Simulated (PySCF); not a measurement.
# One shape, several levels: CBr2ClF (dibromochlorofluoromethane)

Aim: a comparison of 6 runs (B2PLYP/cc-pVDZ, BHLYP/cc-pVDZ, wB97X/cc-pVDZ, B3LYP/6-31G*, SCS-MP2/cc-pVDZ, CCSD(T)/cc-pVDZ) of CBr2ClF (dibromochlorofluoromethane). Input form: a Python script.

The results are computed with PySCF 2.14.0.

13 further runs of the same task are left out: 9 that didn't finish, 4 set aside as unsound or not needed.

**1. The system as given**

CBr2ClF: 5 atoms, total charge 0, spin state singlet. SMILES: `FC(Cl)(Br)Br`. The C2–Br4 distance was set to 4.260 Å, away from the relaxed value. At this shape a bond of the SMILES string is far longer than usual.

Bond lengths: F1–C2 1.331 Å, C2–Cl3 1.752 Å, C2–Br5 1.936 Å. Angles: F1–C2–Cl3 108.8°, F1–C2–Br5 108.2°, Cl3–C2–Br5 110.5°.

**2. A single-point energy at B2PLYP/cc-pVDZ (run 1)**

job.py reads:

```python
from pyscf import gto, dft, mp

system = gto.Mole()
system.atom = '''
F    2.247323   0.262803   2.110045
C    1.102623   0.903903   1.885145
Cl   0.084523   0.759303   3.304045
Br  -0.781900  -0.877000  -1.494500
Br   1.509123   2.762903   1.527545
'''
system.max_memory = 1860
system.charge = 0
system.verbose = 3
system.basis = 'cc-pvdz'
system.build()

myscf = dft.RKS(system, xc='0.53*HF + 0.47*B88, 0.73*LYP')
myscf.conv_tol = 1e-10
myscf.grids.level = 5
myscf.kernel()
if not myscf.converged:
    myscf = myscf.newton().run(myscf.mo_coeff, myscf.mo_occ)

pt = mp.MP2(myscf, frozen=25).run()
e_tot = myscf.e_tot + 0.27 * pt.e_corr
print('PT2 part  %.8f' % (0.27 * pt.e_corr))
print(f'total energy: {e_tot:.8f} hartree')
```

Launch:

```sh
$ OMP_NUM_THREADS=1 python job.py
```

What it wrote:

```text
converged SCF energy = -5744.87795922374
E(RMP2) = -5745.90884186431  E_corr = -1.03088264056776
E(SCS-RMP2) = -5745.88644029482  E_corr = -1.008481071086
PT2 part  -0.27833831
total energy: -5745.15629754 hartree
```

Run time: 59 s. Hardware: 1 thread of Intel Xeon Platinum 8488C (Sapphire Rapids), shared host; peak memory 0.55 GiB.

**3. A single-point energy at BHLYP/cc-pVDZ (run 2)**

job.py reads:

```python
from pyscf import gto, dft

mol = gto.M(
    atom='''
F    2.247323   0.262803   2.110045
C    1.102623   0.903903   1.885145
Cl   0.084523   0.759303   3.304045
Br  -0.781900  -0.877000  -1.494500
Br   1.509123   2.762903   1.527545
''',
    max_memory=1860,
    basis='cc-pvdz',
    charge=0,
    spin=0,
    verbose=4,
)

calc0 = dft.RKS(mol, xc='bhandhlyp')
calc0.conv_tol = 1e-10
calc0.grids.level = 5
calc0.kernel()
if not calc0.converged:
    calc0 = calc0.newton().run(calc0.mo_coeff, calc0.mo_occ)

e_tot = calc0.e_tot
print(f'total energy: {e_tot:.8f} hartree')
```

Launch:

```sh
$ OMP_NUM_THREADS=1 python job.py
```

What it wrote:

```text
PySCF version 2.14.0

[... 58 lines left out ...]
WARN: HOMO -0.182880170866241 == LUMO -0.182839654228148
[... 37 lines left out ...]
converged SCF energy = -5746.14379912401
total energy: -5746.14379912 hartree
```

Wall time 56 s (1 thread of Intel Xeon Platinum 8488C (Sapphire Rapids), shared host); peak memory 0.56 GiB.

Runs 3 to 5 aren't shown in full; the table further down has their settings and results.

**4. A single-point energy at CCSD(T)/cc-pVDZ (run 6)**

calc.py reads:

```python
from pyscf import gto, cc

molecule = gto.M(
    atom='''
F      2.247323     0.262803     2.110045
C      1.102623     0.903903     1.885145
Cl     0.084523     0.759303     3.304045
Br    -0.781900    -0.877000    -1.494500
Br     1.509123     2.762903     1.527545
''',
    spin=0,
    max_memory=1860,
    verbose=3,
    basis='cc-pvdz',
)

mf = molecule.RHF()
mf.conv_tol = 1e-10
mf.kernel()
if not mf.converged:
    mf = mf.newton().run(mf.mo_coeff, mf.mo_occ)

mycc = cc.CCSD(mf, frozen=25)
mycc.kernel()
e_t = mycc.ccsd_t()
e_tot = mycc.e_tot + e_t
print('E(%s) = %.9f' % ('CCSD(T)', e_tot))
```

Launch:

```sh
$ OMP_NUM_THREADS=1 python calc.py
```

What it wrote:

```text
converged SCF energy = -5741.34758323359
E(CCSD) = -5742.15994821818  E_corr = -0.8123649845861463
CCSD(T) correction = -0.0806457447913245
E(CCSD(T)) = -5742.240593963
```

It took 63 s on 1 thread of Intel Xeon Platinum 8488C (Sapphire Rapids), shared host; peak memory 0.56 GiB.

**5. Overview of the runs**

```
run                               level  frozen core orbitals  integration grid   energy (Eh)  dipole moment (D) of the reference  HOMO energy (eV)  LUMO energy (eV)  wall time
  1                      B2PLYP/cc-pVDZ                    25                 5  -5745.156298                                6.31             -7.65             -5.46       59 s
  2                       BHLYP/cc-pVDZ                     –                 5  -5746.143799                                6.20             -7.80             -5.73       56 s
  3                       wB97X/cc-pVDZ                     –                 5  -5746.236358                                6.76             -8.67             -4.86       62 s
  4  B3LYP/6-31G* (spherical functions)                     –                 5  -5745.726987                                6.15             -7.09             -6.30       33 s
  5                     SCS-MP2/cc-pVDZ                    25                 –  -5742.112460                                8.52             -8.22             -4.21      3.9 s
  6                     CCSD(T)/cc-pVDZ                    25                 –  -5742.240594                                8.52             -8.22             -4.21       63 s
```

**6. Outcome**

| quantity | value |
| --- | --- |
| run 6: total energy | -5742.24059 Eh |
| run 6: dipole moment (Hartree–Fock density) | 8.52 D |
| run 6: HOMO energy (Hartree–Fock orbitals) | -8.22 eV |
| run 6: LUMO energy (Hartree–Fock orbitals) | -4.21 eV |
| run 6: HOMO–LUMO gap (Hartree–Fock orbitals) | 4.01 eV |
| run 6: correlation energy (25 core orbitals frozen) | -893.0 mEh |
| run 6: (T) correction | -80.65 mEh |
| run 6: T1 diagnostic | 0.045 |

**Reading.** Over runs 1, 2, 3, 4 the dipole moment (its size) runs from 6.15 D (B3LYP/6-31G*) to 6.76 D (wB97X/cc-pVDZ). The two ends differ in method and basis. Over runs 1, 2, 3, 4 the HOMO–LUMO gap runs from 0.79 eV (B3LYP/6-31G*) to 3.81 eV (wB97X/cc-pVDZ). Totals of different functionals can't be ranked against each other. In run 6 the T1 diagnostic is large, so a single reference may not serve. In runs 1, 2, 3, 4, 5, 6 a closed-shell determinant meets a far-stretched bond, which it describes badly. All runs together took 4.6 min, the longest 63 s.
